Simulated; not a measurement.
# BaTe: how the settings move a single-point run

Aim: see which settings change the result for BaTe, by how much, and at what cost. The cell is built on a prototype (h-MgO type) and needn't be the phase found in nature.

Method: reference: DFT, HSE06, plane waves, PAW.

7 further runs of the same task are left out: 2 for a known fault of the program, 5 that didn't finish.

### 1 Starting point

The structure is hexagonal, space group P6_3/mmc (No. 194). The conventional cell has a = 5.974 Å, b = 5.974 Å, c = 7.002 Å, α = 90.00°, β = 90.00°, γ = 120.00°. Around Ba (site symmetry -6m2) lie 5 Te at 3.45 to 3.50 Å. Around Te (site symmetry -6m2) lie 5 Ba at 3.45 to 3.50 Å.

Coordinates:

```
CELL_PARAMETERS angstrom
5.97384 0.00000 0.00000
-2.98692 5.17349 0.00000
0.00000 0.00000 7.00217
ATOMIC_POSITIONS crystal
Ba 0.33333 0.66667 0.25000
Ba 0.66667 0.33333 0.75000
Te 0.66667 0.33333 0.25000
Te 0.33333 0.66667 0.75000
```

### 2 The reference run

input.yaml reads:

```yaml
crystal:
  lattice:
    - [5.9738371208, 0.0, 0.0]
    - [-2.9869185604, 5.1734947047, 0.0]
    - [0.0, 0.0, 7.0021673098]
  atoms:
    - { symbol: Ba, position: [0.3333333333, 0.6666666667, 0.25] }
    - { symbol: Ba, position: [0.6666666667, 0.3333333333, 0.75] }
    - { symbol: Te, position: [0.6666666667, 0.3333333333, 0.25] }
    - { symbol: Te, position: [0.3333333333, 0.6666666667, 0.75] }
kpoints:
  mp_grid: { grid: [3, 3, 2] }
hamiltonian:
  xc: hse06
scf:
  occupations: { method: fixed }
  n_extra_bands: 5
output:
  forces: true
  stress: true
  eigenvalues: true
```

The run is started by

```console
> dft run input.yaml --threads 4 --pin off --max-ram 3686MiB --backend cpu --events-out ev --progress --plain --runs-dir out
```

### 3 Changed: mp_grid.grid [6, 6, 4], xc pbesol

input.yaml, as its differences from that of step 2:

```diff
@@ -11,5 +11,5 @@
 kpoints:
-  mp_grid: { grid: [3, 3, 2] }
+  mp_grid: { grid: [6, 6, 4] }
 hamiltonian:
-  xc: hse06
+  xc: pbesol
 scf:
```

What does the calculation give? Wanted: for each run, ending; energy change; pressure; gap; force.

**Answer**, as computed:

| run | ending | energy change | pressure (GPa) | gap (eV) | force (eV/Å) | cycles | time |
| --- | --- | --- | --- | --- | --- | --- | --- |
| reference | converged | - | -0.1 | 2.68 | 0.00 | 14 | 2.1 min |
| 1: mp_grid.grid [6, 6, 4], xc pbesol | converged | not comparable | -1.1 | 1.89 | 0.00 | 6 | 12 s |

Residual by cycle in the longest SCF loop of each run; runs are numbered as in the table. The quantity is the density residual dr2, in eV.

| cycle | reference | run 1 |
| --- | --- | --- |
| 1 | 0.0182 | 0.0115 |
| 2 | 0.00173 | 0.00188 |
| 3 | 7.2e-4 | 2.4e-4 |
| 4 | 9.1e-5 | 9.2e-6 |
| 5 | 2.0e-5 | 8.9e-7 |
| 6 | 1.5e-5 | 3.3e-8 |
| 7 | 4.4e-7 | - |

**Reading.** After a change of functional the difference of the totals has no physical meaning; the pressure goes from -0.1 to -1.1 GPa and the gap on the mesh goes from 2.68 to 1.89 eV. The k-point mesh changed too. Cost: 6 SCF cycles against 14, 12 s against 2.1 min. The gap of the reference lacks spin-orbit coupling, though the cell holds Te and Ba.
